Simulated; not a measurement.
# Ta3Ru2: what a guessed cell relaxes into, part 2 of 4

Aim: relax a trial structure of Ta3Ru2 and see where it ends, then test the end with a random kick.

DFT PBE, scalar-relativistic, plane waves, PAW. The steps go on from the part before.

## 4. Spin check on a coarse mesh

input.yaml

```yaml
crystal:
  lattice:
    - [3.9056057617, 0.0, 0.0]
    - [0.0, 3.9056057617, 0.0]
    - [0.0, 0.0, 6.3404360171]
  atoms:
    - { symbol: Ta, position: [0.5, 0.5, 0.0539926467] }
    - { symbol: Ta, position: [0.5, 0.0, 0.705440363] }
    - { symbol: Ta, position: [0.0, 0.5, 0.705440363] }
    - { symbol: Ru, position: [0.5, 0.0, 0.3173602587], spin: 1.0 }
    - { symbol: Ru, position: [0.0, 0.5, 0.3173602587], spin: 1.0 }
basis:
  ecutwfc: 420
kpoints:
  mp_grid: { grid: [4, 4, 4] }
hamiltonian:
  xc: pbe
scf:
  occupations: { method: gaussian, width: 0.1 }
  lower_state_search: "off"
output:
  forces: true
  stress: true
  eigenvalues: true
  populations: true
magnetization:
  spin_polarized: true
```

Run with:

```sh
dft run input.yaml --threads 1 --pin off --max-ram 2560MiB --backend cpu --events-out ev --progress --plain --runs-dir out
```

What it wrote, shortened:

```text
[...]
SCF converged after 16 iterations
Magnetization: -0.0000 μB (35.5000 up, 35.5000 down)
Absolute magnetization: 0.0000 μB (∫|ρ↑−ρ↓|, with the PAW one-centre terms)
Spin contamination: 0.0000 ħ² per cell (⟨S²⟩ above its minimum at these occupations)
[...]
       -0.000000      -0.181979       0.000000
        0.000000       0.000000      -0.138133
  P = ⅓ Tr σ = -0.1674 GPa (-1.674 kbar)
--- Band table (eV; the first three rows and the last of 36) ---
[...]
--- Löwdin populations: 5 sites ---
  site symbol       q [e]    m [muB]
     0     Ta     12.7115     0.0000
     1     Ta     12.9367    -0.0000
     2     Ta     12.9367    -0.0000
     3     Ru     16.0543    -0.0000
     4     Ru     16.0543    -0.0000
  spilling = 0.004319 (of n_electrons = 71.000000)
```

Wall time 24 s (1 thread of Arm Neoverse V2, shared host); peak memory 0.38 GiB.

Per atom:

```
atom  Löwdin electrons
 Ta1             12.71
 Ta2             12.94
 Ta3             12.94
 Ru4             16.05
 Ru5             16.05
```

The Löwdin counts miss 0.31 of the 71 electrons, which the atomic orbitals do not span, so they are no charges.

The same cell is solved with trial moments on Ru. The largest site moment that stays is 0.00 μB and the cell's total 0.00 μB. The workflow keeps spin only above 0.25 μB on a site, so the next run goes without spin.

[end of part 2 of 4]
